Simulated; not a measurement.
# Manganese, beta-Sn type under revPBE: ground state and equation of state, part 2 of 2

The plan for manganese in the beta-Sn type structure: relax it, solve it on a dense k-mesh, then scale the cell to 7 volumes from 88 to 112 % of the relaxed one and try a fit of the equation of state. The start is antiferromagnetic (alternate layers). The k-meshes are 14×14×10 for the relaxation; 24×24×22 for the dense run; 17×17×15 for the volumes.

DFT, revPBE, plane waves (420 eV) with PAW, scalar-relativistic.

**3. The energy on a finer k-mesh**

input.yaml

```yaml
crystal:
  lattice:
    - [-2.8808605165, 2.8838031244, 1.2295205564]
    - [2.8838031244, -2.8808605165, 1.2295205564]
    - [1.6193903082, 1.6193903082, -1.2241311647]
  atoms:
    - { symbol: Mn, position: [0.0001271472, 0.9998728528, 0.0], spin: 1.383 }
    - { symbol: Mn, position: [0.7498728528, 0.2501271472, 0.5], spin: -1.383 }
hamiltonian:
  xc: revpbe
  pseudopotentials:
    kind: paw
    paw:
      Mn: "pseudopotentials/Mn.paw"
basis:
  ecutwfc: 420
  fft_grid_basis: typed
kpoints:
  mp_grid: { grid: [24, 24, 22], shift: [0, 0, 0] }
magnetization:
  spin_polarized: true
scf:
  occupations: { method: fermi_dirac, width: 0.05 }
output:
  write_density: true
  write_potential: true
  elf: true
  volumetric_format: npy
```

The run is started by

```
> dft run input.yaml --threads 2 --pin off --max-ram 5120MiB --backend cpu --events-out ev --progress --plain --runs-dir out
```

What it wrote, cut to the lines that bear on the results:

```text
Warning: RAYON_NUM_THREADS=2 ignored (pool sized by the plan → 2); use --threads N
[...]
Pseudopotentials: kind: paw
Pseudopotential: Mn, paw, valence charge 15, recommended cutoff 420 eV (normal), <dir>
Functional definition: revPBE
[...]
Crystal: 2 atoms, lattice volume = 22.977 Å³
Basis set: ecut = 420 eV, 447 PW (Γ)
Bands: 21, of which v1, the nominal top of the filled ones, is band 15 counted from 1 (14 counted from 0)
Symmetry: 2 space group operations
[...]
Magnetization: 0.0000 μB (15.0000 up, 15.0000 down)
Absolute magnetization: 2.8995 μB (∫|ρ↑−ρ↓|, with the PAW one-centre terms)
Spin contamination: 0.9977 ħ² per cell (⟨S²⟩ above its minimum at these occupations)
Per-site moments (μB) at R_I (Å): [(1.3693457934886957, 0.9970821126478129), (-1.3693127364713158, 0.9970821126478129)]
Free energy (F): -7803.946363 eV
[...]
E sigma→0 (E₀):  -7803.932605 eV
Entropy (-TS):   -0.027515 eV (-13.758 meV/atom)
Fermi energy:    19.132868 eV
[...]
--- Band table (eV; the first three rows and the last of 6628) ---
[... band rows left out ...]
[...]
```

It took 3.5 min on 2 threads of Intel Xeon 6975P-C (Granite Rapids), shared host; peak memory 3.2 GiB.

Axes a, b and c in the maps are those of this run's conventional cell (a, b, c = 2.459, 8.152, 2.597 Å).

Density in a lattice plane of the grid's cell (edges 8.15 and 2.60 Å, at 0.000 of the third edge), which holds Mn. It is the smooth density of the valence electrons, not physical close to the nuclei.

Ten even steps from '0' (0.24 e/Å³) to '9' (28.31 e/Å³):
```
310000000000000000000001
000001310000000000000000
000005950000000000000000
000001310000000000000000
310000000000000000000001
950000000000000000000005
```
Columns run along the first of these edges and rows up along the second, over one cell in 24 and 6 even steps from the bottom left corner. Atoms in the plane (fractional): Mn at (1.00, 1.00), Mn at (0.25, 0.50).

Spin density (up less down) in a lattice plane of the grid's cell (edges 8.15 and 2.60 Å, at 0.000 of the third edge), which holds Mn.

Values in e/Å³, 6 rows by 12 columns:
```
 0.86  0.17 -0.03 -0.07 -0.04  0.01  0.01  0.02 -0.01 -0.02  0.00  0.17
 0.07  0.03 -0.15 -0.86 -0.15  0.00  0.02  0.01 -0.02 -0.01 -0.01  0.04
 0.01 -0.01 -0.17 -2.80 -0.17 -0.01  0.01  0.01 -0.02 -0.01 -0.02  0.01
 0.07  0.03 -0.15 -0.86 -0.15  0.00  0.02  0.01 -0.02 -0.01 -0.01  0.04
 0.86  0.17 -0.03 -0.07 -0.04  0.01  0.01  0.02 -0.01 -0.02  0.00  0.17
 2.97  0.23  0.01 -0.01 -0.01  0.01  0.01  0.01 -0.01 -0.01  0.01  0.23
```
Columns run along the first of these edges and rows up along the second, over one cell in 12 and 6 even steps from the bottom left corner. Atoms in the plane (fractional): Mn at (1.00, 1.00), Mn at (0.25, 0.50).

**4. Volume × 0.88**

input.yaml

```yaml
crystal:
  lattice:
    - [-2.7606824569, 2.7635023108, 1.1782298417]
    - [2.7635023108, -2.7606824569, 1.1782298417]
    - [1.5518357758, 1.5518357758, -1.1730652741]
  atoms:
    - { symbol: Mn, position: [0.0001271472, 0.9998728528, 0.0], spin: 1.369 }
    - { symbol: Mn, position: [0.7498728528, 0.2501271472, 0.5], spin: -1.369 }
hamiltonian:
  xc: revpbe
  pseudopotentials:
    kind: paw
    paw:
      Mn: "pseudopotentials/Mn.paw"
basis:
  ecutwfc: 420
  fft_grid_basis: typed
kpoints:
  mp_grid: { grid: [17, 17, 15], shift: [0, 0, 0] }
magnetization:
  spin_polarized: true
scf:
  occupations: { method: fermi_dirac, width: 0.05 }
  lower_state_search: "off"
output:
  stress: true
  write_density: true
  write_potential: true
  elf: true
  volumetric_format: npy
```

The run is started by

```
> dft run input.yaml --threads 2 --pin off --max-ram 5120MiB --backend cpu --events-out ev --progress --plain --runs-dir out
```

What it wrote, cut to the lines that bear on the results:

```text
Warning: RAYON_NUM_THREADS=2 ignored (pool sized by the plan → 2); use --threads N
[...]
Pseudopotentials: kind: paw
Pseudopotential: Mn, paw, valence charge 15, recommended cutoff 420 eV (normal), <dir>
Functional definition: revPBE
[...]
Crystal: 2 atoms, lattice volume = 20.219 Å³
Basis set: ecut = 420 eV, 381 PW (Γ)
Bands: 21, of which v1, the nominal top of the filled ones, is band 15 counted from 1 (14 counted from 0)
Symmetry: 2 space group operations
Space group: C2 (ITA 5), of the structure as read, at distance tolerance 2.7e-5 Å
[...]
WARN: the starting moments were not kept: the SCF closed with an absolute magnetisation of 4.6e-5 μB, where they sum to 2.738 μB in size (2 sites). That is at most 0.1 of that sum. Measured as dr2_m measures the in/out step, that magnetisation stands 1.8e-9 eV from none, at or under the [...]
Spin contamination: 0.0000 ħ² per cell (⟨S²⟩ above its minimum at these occupations)
Per-site moments (μB) at R_I (Å): [(3.1109079183362215e-5, 0.9554878067192312), (1.3101718229371643e-5, 0.9554878067192312)]
Free energy (F): -7803.763355 eV
[...]
E sigma→0 (E₀):  -7803.748717 eV
Entropy (-TS):   -0.029276 eV (-14.638 meV/atom)
Fermi energy:    22.131051 eV
[...]
--- Stress (GPa, compression-positive) ---
       28.549890       1.326778      -0.417379
        1.326778      28.549890      -0.417379
       -0.417379      -0.417379      23.755141
  P = ⅓ Tr σ = 26.9516 GPa (269.516 kbar)
--- Band table (eV; the first three rows and the last of 2304) ---
[... band rows left out ...]
[...]
```

Run time: 3 min. Hardware: 2 threads of Intel Xeon 6975P-C (Granite Rapids), shared host; peak memory 1.2 GiB.

**5. Volume × 0.92**

Changes to input.yaml since step 4:

```diff
@@ -2,5 +2,5 @@
   lattice:
-    - [-2.7606824569, 2.7635023108, 1.1782298417]
-    - [2.7635023108, -2.7606824569, 1.1782298417]
-    - [1.5518357758, 1.5518357758, -1.1730652741]
+    - [-2.8018927483, 2.8047546958, 1.1958179547]
+    - [2.8047546958, -2.8018927483, 1.1958179547]
+    - [1.5750009191, 1.5750009191, -1.1905762926]
   atoms:
@@ -26,5 +26 @@
   stress: true
-  write_density: true
-  write_potential: true
-  elf: true
-  volumetric_format: npy
```

The run is started by

```
> dft run input.yaml --threads 2 --pin off --max-ram 5120MiB --backend cpu --events-out ev --progress --plain --runs-dir out
```

What it wrote, cut to the lines that bear on the results:

```text
Warning: RAYON_NUM_THREADS=2 ignored (pool sized by the plan → 2); use --threads N
[...]
Pseudopotentials: kind: paw
Pseudopotential: Mn, paw, valence charge 15, recommended cutoff 420 eV (normal), <dir>
Functional definition: revPBE
[...]
Crystal: 2 atoms, lattice volume = 21.138 Å³
Basis set: ecut = 420 eV, 405 PW (Γ)
Bands: 21, of which v1, the nominal top of the filled ones, is band 15 counted from 1 (14 counted from 0)
Symmetry: 2 space group operations
[...]
Spin contamination: 0.2441 ħ² per cell (⟨S²⟩ above its minimum at these occupations)
Per-site moments (μB) at R_I (Å): [(0.5319576458656167, 0.9697509215836185), (-0.5334338489304319, 0.9697509215836185)]
Free energy (F): -7803.872449 eV
[...]
E sigma→0 (E₀):  -7803.857299 eV
Entropy (-TS):   -0.030300 eV (-15.150 meV/atom)
Fermi energy:    21.031371 eV
[...]
--- Stress (GPa, compression-positive) ---
       14.163184       1.253004      -0.319368
        1.253004      14.163184      -0.319368
       -0.319369      -0.319369      12.168294
  P = ⅓ Tr σ = 13.4982 GPa (134.982 kbar)
```

Run time: 2.2 min. Hardware: 2 threads of Intel Xeon 6975P-C (Granite Rapids), shared host; peak memory 1.2 GiB.

**6. Volume × 0.96**

Changes to input.yaml since step 5:

```diff
@@ -2,5 +2,5 @@
   lattice:
-    - [-2.8018927483, 2.8047546958, 1.1958179547]
-    - [2.8047546958, -2.8018927483, 1.1958179547]
-    - [1.5750009191, 1.5750009191, -1.1905762926]
+    - [-2.8419251961, 2.8448280341, 1.2129033767]
+    - [2.8448280341, -2.8419251961, 1.2129033767]
+    - [1.5975039725, 1.5975039725, -1.2075868236]
   atoms:
```

The run is started by

```
> dft run input.yaml --threads 2 --pin off --max-ram 5120MiB --backend cpu --events-out ev --progress --plain --runs-dir out
```

What it wrote, cut to the lines that bear on the results:

```text
Warning: RAYON_NUM_THREADS=2 ignored (pool sized by the plan → 2); use --threads N
[...]
Pseudopotentials: kind: paw
Pseudopotential: Mn, paw, valence charge 15, recommended cutoff 420 eV (normal), <dir>
Functional definition: revPBE
[...]
Crystal: 2 atoms, lattice volume = 22.057 Å³
Basis set: ecut = 420 eV, 431 PW (Γ)
Bands: 21, of which v1, the nominal top of the filled ones, is band 15 counted from 1 (14 counted from 0)
Symmetry: 2 space group operations
[...]
Spin contamination: 0.7185 ħ² per cell (⟨S²⟩ above its minimum at these occupations)
Per-site moments (μB) at R_I (Å): [(1.0821825785115988, 0.9836063781118293), (-1.0821095551502533, 0.9836063781118293)]
Free energy (F): -7803.929166 eV
[...]
E sigma→0 (E₀):  -7803.914707 eV
Entropy (-TS):   -0.028917 eV (-14.459 meV/atom)
Fermi energy:    20.045934 eV
[...]
--- Stress (GPa, compression-positive) ---
        6.492308       0.567750      -0.132232
        0.567750       6.492308      -0.132232
       -0.132170      -0.132170       5.885109
  P = ⅓ Tr σ = 6.2899 GPa (62.899 kbar)
```

It took 65 s on 2 threads of Intel Xeon 6975P-C (Granite Rapids), shared host; peak memory 1.2 GiB.

**7. Volume × 1.0**

Changes to input.yaml since step 6:

```diff
@@ -2,5 +2,5 @@
   lattice:
-    - [-2.8419251961, 2.8448280341, 1.2129033767]
-    - [2.8448280341, -2.8419251961, 1.2129033767]
-    - [1.5975039725, 1.5975039725, -1.2075868236]
+    - [-2.8808605165, 2.8838031244, 1.2295205564]
+    - [2.8838031244, -2.8808605165, 1.2295205564]
+    - [1.6193903082, 1.6193903082, -1.2241311647]
   atoms:
@@ -26 +26,5 @@
   stress: true
+  write_density: true
+  write_potential: true
+  elf: true
+  volumetric_format: npy
```

The run is started by

```
> dft run input.yaml --threads 2 --pin off --max-ram 5120MiB --backend cpu --events-out ev --progress --plain --runs-dir out
```

What it wrote, cut to the lines that bear on the results:

```text
Warning: RAYON_NUM_THREADS=2 ignored (pool sized by the plan → 2); use --threads N
[...]
Pseudopotentials: kind: paw
Pseudopotential: Mn, paw, valence charge 15, recommended cutoff 420 eV (normal), <dir>
Functional definition: revPBE
[...]
Crystal: 2 atoms, lattice volume = 22.977 Å³
Basis set: ecut = 420 eV, 447 PW (Γ)
Bands: 21, of which v1, the nominal top of the filled ones, is band 15 counted from 1 (14 counted from 0)
Symmetry: 2 space group operations
[...]
Free energy (F): -7803.946211 eV
[...]
E sigma→0 (E₀):  -7803.932441 eV
Entropy (-TS):   -0.027540 eV (-13.770 meV/atom)
Fermi energy:    19.131165 eV
[...]
--- Stress (GPa, compression-positive) ---
       -0.112854      -0.193460      -0.106765
       -0.193460      -0.112854      -0.106765
       -0.106701      -0.106701      -0.425538
  P = ⅓ Tr σ = -0.2171 GPa (-2.171 kbar)
--- Band table (eV; the first three rows and the last of 2304) ---
[... band rows left out ...]
[...]
```

Wall time 80 s (2 threads of Intel Xeon 6975P-C (Granite Rapids), shared host); peak memory 1.3 GiB.

**8. Volume × 1.04**

Changes to input.yaml since step 7:

```diff
@@ -2,5 +2,5 @@
   lattice:
-    - [-2.8808605165, 2.8838031244, 1.2295205564]
-    - [2.8838031244, -2.8808605165, 1.2295205564]
-    - [1.6193903082, 1.6193903082, -1.2241311647]
+    - [-2.9187709234, 2.9217522542, 1.2457003139]
+    - [2.9217522542, -2.9187709234, 1.2457003139]
+    - [1.6407005192, 1.6407005192, -1.240240001]
   atoms:
@@ -26,5 +26 @@
   stress: true
-  write_density: true
-  write_potential: true
-  elf: true
-  volumetric_format: npy
```

The run is started by

```
> dft run input.yaml --threads 2 --pin off --max-ram 5120MiB --backend cpu --events-out ev --progress --plain --runs-dir out
```

What it wrote, cut to the lines that bear on the results:

```text
Warning: RAYON_NUM_THREADS=2 ignored (pool sized by the plan → 2); use --threads N
[...]
Pseudopotentials: kind: paw
Pseudopotential: Mn, paw, valence charge 15, recommended cutoff 420 eV (normal), <dir>
Functional definition: revPBE
[...]
Crystal: 2 atoms, lattice volume = 23.896 Å³
Basis set: ecut = 420 eV, 463 PW (Γ)
Bands: 21, of which v1, the nominal top of the filled ones, is band 15 counted from 1 (14 counted from 0)
Symmetry: 2 space group operations
[...]
Spin contamination: 1.2159 ħ² per cell (⟨S²⟩ above its minimum at these occupations)
Per-site moments (μB) at R_I (Å): [(1.5886896610885826, 1.0102031187957403), (-1.588781675748327, 1.0102031187957403)]
Free energy (F): -7803.928962 eV
[...]
E sigma→0 (E₀):  -7803.915640 eV
Entropy (-TS):   -0.026644 eV (-13.322 meV/atom)
Fermi energy:    18.290895 eV
[...]
--- Stress (GPa, compression-positive) ---
       -5.443129      -0.585532      -0.067325
       -0.585532      -5.443129      -0.067325
       -0.067353      -0.067353      -5.746904
  P = ⅓ Tr σ = -5.5444 GPa (-55.444 kbar)
```

Run time: 88 s. Hardware: 2 threads of Intel Xeon 6975P-C (Granite Rapids), shared host; peak memory 1.3 GiB.

**9. Volume × 1.08**

Changes to input.yaml since step 8:

```diff
@@ -2,5 +2,5 @@
   lattice:
-    - [-2.9187709234, 2.9217522542, 1.2457003139]
-    - [2.9217522542, -2.9187709234, 1.2457003139]
-    - [1.6407005192, 1.6407005192, -1.240240001]
+    - [-2.9557213134, 2.9587403866, 1.2614703464]
+    - [2.9587403866, -2.9557213134, 1.2614703464]
+    - [1.6614710852, 1.6614710852, -1.2559409083]
   atoms:
```

The run is started by

```
> dft run input.yaml --threads 2 --pin off --max-ram 5120MiB --backend cpu --events-out ev --progress --plain --runs-dir out
```

What it wrote, cut to the lines that bear on the results:

```text
Warning: RAYON_NUM_THREADS=2 ignored (pool sized by the plan → 2); use --threads N
[...]
Pseudopotentials: kind: paw
Pseudopotential: Mn, paw, valence charge 15, recommended cutoff 420 eV (normal), <dir>
Functional definition: revPBE
[...]
Crystal: 2 atoms, lattice volume = 24.815 Å³
Basis set: ecut = 420 eV, 503 PW (Γ)
Bands: 21, of which v1, the nominal top of the filled ones, is band 15 counted from 1 (14 counted from 0)
Symmetry: 2 space group operations
[...]
Spin contamination: 1.4343 ħ² per cell (⟨S²⟩ above its minimum at these occupations)
Per-site moments (μB) at R_I (Å): [(1.8059374980504002, 1.0229918576922767), (-1.8055602812391587, 1.0229918576922767)]
Free energy (F): -7803.885585 eV
[...]
E sigma→0 (E₀):  -7803.872207 eV
Entropy (-TS):   -0.026757 eV (-13.378 meV/atom)
Fermi energy:    17.525287 eV
[...]
--- Stress (GPa, compression-positive) ---
       -9.245202      -0.604319      -0.068867
       -0.604319      -9.245202      -0.068867
       -0.068863      -0.068863      -9.418997
  P = ⅓ Tr σ = -9.3031 GPa (-93.031 kbar)
```

Wall time 1.8 min (2 threads of Intel Xeon 6975P-C (Granite Rapids), shared host); peak memory 1.3 GiB.

**10. Volume × 1.12**

Changes to input.yaml since step 9:

```diff
@@ -2,5 +2,5 @@
   lattice:
-    - [-2.9557213134, 2.9587403866, 1.2614703464]
-    - [2.9587403866, -2.9557213134, 1.2614703464]
-    - [1.6614710852, 1.6614710852, -1.2559409083]
+    - [-2.9917702481, 2.9948261428, 1.2768556474]
+    - [2.9948261428, -2.9917702481, 1.2768556474]
+    - [1.6817349248, 1.6817349248, -1.2712587705]
   atoms:
```

The run is started by

```
> dft run input.yaml --threads 2 --pin off --max-ram 5120MiB --backend cpu --events-out ev --progress --plain --runs-dir out
```

What it wrote, cut to the lines that bear on the results:

```text
Warning: RAYON_NUM_THREADS=2 ignored (pool sized by the plan → 2); use --threads N
[...]
Pseudopotentials: kind: paw
Pseudopotential: Mn, paw, valence charge 15, recommended cutoff 420 eV (normal), <dir>
Functional definition: revPBE
[...]
Crystal: 2 atoms, lattice volume = 25.734 Å³
Basis set: ecut = 420 eV, 505 PW (Γ)
Bands: 21, of which v1, the nominal top of the filled ones, is band 15 counted from 1 (14 counted from 0)
Symmetry: 2 space group operations
[...]
Spin contamination: 1.7183 ħ² per cell (⟨S²⟩ above its minimum at these occupations)
Per-site moments (μB) at R_I (Å): [(2.088010684341673, 1.0354685977765714), (-2.0885226647902457, 1.0354685977765714)]
Free energy (F): -7803.826587 eV
[...]
E sigma→0 (E₀):  -7803.811666 eV
Entropy (-TS):   -0.029841 eV (-14.921 meV/atom)
Fermi energy:    16.847013 eV
[...]
--- Stress (GPa, compression-positive) ---
      -10.834775       0.053743      -0.047443
        0.053743     -10.834775      -0.047443
       -0.047390      -0.047390     -10.024788
  P = ⅓ Tr σ = -10.5648 GPa (-105.648 kbar)
```

It took 90 s on 2 threads of Intel Xeon 6975P-C (Granite Rapids), shared host; peak memory 1.4 GiB.

**11. Energy and pressure against volume**

All volumes keep the relaxed shape and fractional coordinates.

```csv
V (Å³/atom),E − lowest (meV/atom),P from the stress (GPa),largest moment (μB)
10.110,91.9,26.95,0.00
10.569,37.6,13.50,0.53
11.029,8.9,6.29,1.08
11.488,0.0,-0.22,1.37
11.948,8.4,-5.54,1.59
12.407,30.1,-9.30,1.81
12.867,60.4,-10.56,2.09
```

No single fit is made: the magnetic state changes along the curve.

**12. Outcome**

This closing draws on all 2 parts.

| quantity | value |
| --- | --- |
| space group (spins left aside) | C2/c (No. 15) |
| conventional cell | a = 2.459 Å, b = 8.152 Å, c = 2.597 Å, β = 118.03° |
| volume | 11.488 Å³/atom |
| shortest distance | 2.417 Å |
| gap on the mesh | none (levels filled in part) |
| magnetic state | antiferromagnetic, up to 1.37 μB per atom |
| relative to alpha-Mn (A12), ferrimagnetic | +180 meV/atom |

What this shows: From the guessed start the volume shrank by 6.9 % in 20 steps. What began as beta-Sn type has relaxed into C2/c. What follows belongs to that structure, not to the type named at the start. The mesh has less symmetry than the lattice, which may have let the distortion in. Against the reference form of manganese (alpha-Mn (A12), ferrimagnetic, computed apart with the same settings) it stands 180 meV/atom higher. The final state is antiferromagnetic (largest moment 1.37 μB). No gap shows: it is a metal or semimetal at this level.
